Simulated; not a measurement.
# The first electron to leave Fl¹⁸⁺

Aim: remove one electron from each of the outer sub-shells of Fl¹⁸⁺ ([Hg] 5f14 6p(1/2: 2, 3/2: 0)) in turn, let the ion relax, and find the cheapest removal. The parent's configuration is the lowest that an earlier search found at this level.

The numbers are computed with a radial shooting solver on a logarithmic mesh, Libxc functionals (Dirac Kohn-Sham, BLYP, spin-unpolarised, spherical densities, finite nucleus), except any that are marked as measured or tabulated.

1 further run of the same task is left out (set aside as unsound or not needed).

## Step 1: The atom as given

| Quantity | Value |
| --- | --- |
| element | flerovium (Z = 114) |
| charge | +18 |
| electrons | 96 |
| configuration | [Hg] 5f14 6p(1/2: 2, 3/2: 0) |
| nuclear rms radius | 6.1036 fm |

In the logs a row gives level, spin channel, occupation and eigenvalue; Etot, Ekin, Encl (electron-nucleus), Eh (Hartree) and Exc are energies, all in hartree; err is the last residual, it the number of iterations.

A shell typed twice in an input gives the lower j, then the higher j.

## Step 2: The parent, Fl¹⁸⁺

The parent was computed earlier with the same settings: E = -49647.247728 hartree. Its outer levels (eV):

```csv
level,occupation,energy (eV)
5p3/2,4,-822.49
5d3/2,4,-659.01
5d5/2,6,-624.44
6s1/2,2,-478.42
6p1/2,2,-434.27
5f5/2,6,-428.45
5f7/2,8,-420.49
6p3/2,0,-367.75
```

## Step 3: Remove 5f7/2: [Hg] 5f(5/2: 6, 7/2: 7) 6p(1/2: 2, 3/2: 0)

The run's settings:

```text
Z 114
configuration [Hg] 5f6 5f7 6p2 6p0
relativity Dirac
functional b88,lyp
spin unpolarised
j_filling energy
nucleus finite rms 6.1036 fm
c 137.035999084
```

The program printed:

```text
1s1/2   1   2.0000       -7398.40076843
2s1/2   1   2.0000       -1527.78006592
2p1/2   1   2.0000       -1492.91248655
2p3/2   1   4.0000       -1051.30542584
3s1/2   1   2.0000        -421.23193962
3p1/2   1   2.0000        -403.32535068
3p3/2   1   4.0000        -296.21027066
3d3/2   1   4.0000        -267.33299866
3d5/2   1   6.0000        -249.46276709
4s1/2   1   2.0000        -131.20343002
4p1/2   1   2.0000        -122.24359406
4p3/2   1   4.0000         -91.51410479
4d3/2   1   4.0000         -77.41133578
4d5/2   1   6.0000         -72.54473867
4f5/2   1   6.0000         -54.06488400
4f7/2   1   8.0000         -52.62270320
5s1/2   1   2.0000         -44.59080316
5p1/2   1   2.0000         -40.50775783
5p3/2   1   4.0000         -31.48857880
5d3/2   1   4.0000         -25.46515944
5d5/2   1   6.0000         -24.18090718
5f5/2   1   6.0000         -16.93874085
5f7/2   1   7.0000         -16.63868956
6s1/2   1   2.0000         -18.63550455
6p1/2   1   2.0000         -16.98944121
6p3/2   1   0.0000         -14.44993258
Etot -49631.20390295083
Ekin 72408.3797117115
Encl -137534.06879641203
Eh 16210.999529193628
Exc -716.5143474439342
err 2.052319591521456e-09
it 15
```

E − E(parent) = 436.57 eV.

## Step 4: Remove 5f5/2: [Hg] 5f(5/2: 5, 7/2: 8) 6p(1/2: 2, 3/2: 0)

Changes since step 3:

```diff
@@ -1,3 +1,3 @@
 Z 114
-configuration [Hg] 5f6 5f7 6p2 6p0
+configuration [Hg] 5f5 5f8 6p2 6p0
 relativity Dirac
```

The program printed:

```text
1s1/2   1   2.0000       -7398.42382633
2s1/2   1   2.0000       -1527.80388409
2p1/2   1   2.0000       -1492.93614979
2p3/2   1   4.0000       -1051.32925555
3s1/2   1   2.0000        -421.25340655
3p1/2   1   2.0000        -403.34728020
3p3/2   1   4.0000        -296.23071410
3d3/2   1   4.0000        -267.35472574
3d5/2   1   6.0000        -249.48414091
4s1/2   1   2.0000        -131.22043253
4p1/2   1   2.0000        -122.26067857
4p3/2   1   4.0000         -91.53073784
4d3/2   1   4.0000         -77.42805156
4d5/2   1   6.0000         -72.56133103
4f5/2   1   6.0000         -54.08149332
4f7/2   1   8.0000         -52.63920315
5s1/2   1   2.0000         -44.60389357
5p1/2   1   2.0000         -40.52069666
5p3/2   1   4.0000         -31.49909092
5d3/2   1   4.0000         -25.47505892
5d5/2   1   6.0000         -24.19019267
5f5/2   1   5.0000         -16.94682496
5f7/2   1   8.0000         -16.64650116
6s1/2   1   2.0000         -18.63982481
6p1/2   1   2.0000         -16.99342104
6p3/2   1   0.0000         -14.45279111
Etot -49630.903715403125
Ekin 72407.5600916694
Encl -137531.50753948395
Eh 16209.527159218895
Exc -716.4834268074612
err 2.064457556264877e-09
it 15
```

E − E(parent) = 444.74 eV.

## Step 5: Remove 6p1/2: [Hg] 5f14 6p(1/2: 1, 3/2: 0)

Changes since step 4:

```diff
@@ -1,3 +1,3 @@
 Z 114
-configuration [Hg] 5f5 5f8 6p2 6p0
+configuration [Hg] 5f14 6p1 6p0
 relativity Dirac
```

The program printed:

```text
1s1/2   1   2.0000       -7398.27367349
2s1/2   1   2.0000       -1527.57106391
2p1/2   1   2.0000       -1492.72114186
2p3/2   1   4.0000       -1051.08641783
3s1/2   1   2.0000        -420.96464132
3p1/2   1   2.0000        -403.06255003
3p3/2   1   4.0000        -295.94046934
3d3/2   1   4.0000        -267.06467212
3d5/2   1   6.0000        -249.19192092
4s1/2   1   2.0000        -130.94771089
4p1/2   1   2.0000        -121.98760760
4p3/2   1   4.0000         -91.26447089
4d3/2   1   4.0000         -77.15993709
4d5/2   1   6.0000         -72.29466547
4f5/2   1   6.0000         -53.80633441
4f7/2   1   8.0000         -52.36509085
5s1/2   1   2.0000         -44.36754111
5p1/2   1   2.0000         -40.28658095
5p3/2   1   4.0000         -31.29333131
5d3/2   1   4.0000         -25.27830420
5d5/2   1   6.0000         -24.00196209
5f5/2   1   6.0000         -16.77741939
5f7/2   1   8.0000         -16.48117601
6s1/2   1   2.0000         -18.53735677
6p1/2   1   1.0000         -16.89861031
6p3/2   1   0.0000         -14.38438348
Etot -49630.81969073409
Ekin 72396.01173071442
Encl -137541.87508493097
Eh 16232.032601889665
Exc -716.9889384072083
err 2.350693946584716e-09
it 15
```

E − E(parent) = 447.03 eV.

## Step 6: Remove 6s1/2: [Xe] 4f14 5d10 5f14 6s1 6p(1/2: 2, 3/2: 0)

Changes since step 5:

```diff
@@ -1,3 +1,3 @@
 Z 114
-configuration [Hg] 5f14 6p1 6p0
+configuration [Xe] 4f14 5d10 5f14 6s1 6p2 6p0
 relativity Dirac
```

The program printed:

```text
1s1/2   1   2.0000       -7398.28379942
2s1/2   1   2.0000       -1527.59240725
2p1/2   1   2.0000       -1492.73938500
2p3/2   1   4.0000       -1051.10854908
3s1/2   1   2.0000        -420.99126184
3p1/2   1   2.0000        -403.08852414
3p3/2   1   4.0000        -295.96766894
3d3/2   1   4.0000        -267.09173940
3d5/2   1   6.0000        -249.21927915
4s1/2   1   2.0000        -130.97670388
4p1/2   1   2.0000        -122.01646683
4p3/2   1   4.0000         -91.29355612
4d3/2   1   4.0000         -77.18909207
4d5/2   1   6.0000         -72.32385600
4f5/2   1   6.0000         -53.83567939
4f7/2   1   8.0000         -52.39445695
5s1/2   1   2.0000         -44.39594507
5p1/2   1   2.0000         -40.31485116
5p3/2   1   4.0000         -31.32026367
5d3/2   1   4.0000         -25.30451882
5d5/2   1   6.0000         -24.02758796
5f5/2   1   6.0000         -16.80120367
5f7/2   1   8.0000         -16.50461811
6s1/2   1   1.0000         -18.55451278
6p1/2   1   2.0000         -16.91475982
6p3/2   1   0.0000         -14.39658793
Etot -49629.18043983338
Ekin 72393.49484316213
Encl -137535.2970334745
Eh 16229.541184885642
Exc -716.9194344066611
err 2.3648504584814103e-09
it 15
```

E − E(parent) = 491.64 eV.

## Step 7: All runs together

```csv
case,final configuration,Δ-SCF (eV),−ε of the level emptied (eV)
remove 5f7/2,"[Hg] 5f(5/2: 6, 7/2: 7) 6p(1/2: 2, 3/2: 0)",436.57,420.49
remove 5f5/2,"[Hg] 5f(5/2: 5, 7/2: 8) 6p(1/2: 2, 3/2: 0)",444.74,428.45
remove 6p1/2,"[Hg] 5f14 6p(1/2: 1, 3/2: 0)",447.03,434.27
remove 6s1/2,"[Xe] 4f14 5d10 5f14 6s1 6p(1/2: 2, 3/2: 0)",491.64,478.42
```

What this shows: The 5f7/2 electron leaves first, at 436.57 eV; the next cheapest, 5f5/2, costs 444.74 eV. 5f7/2 is also the highest occupied level of the parent.

Run times: 5 timed runs behind this took 0.24 s of wall time each, on one thread (processor not recorded).
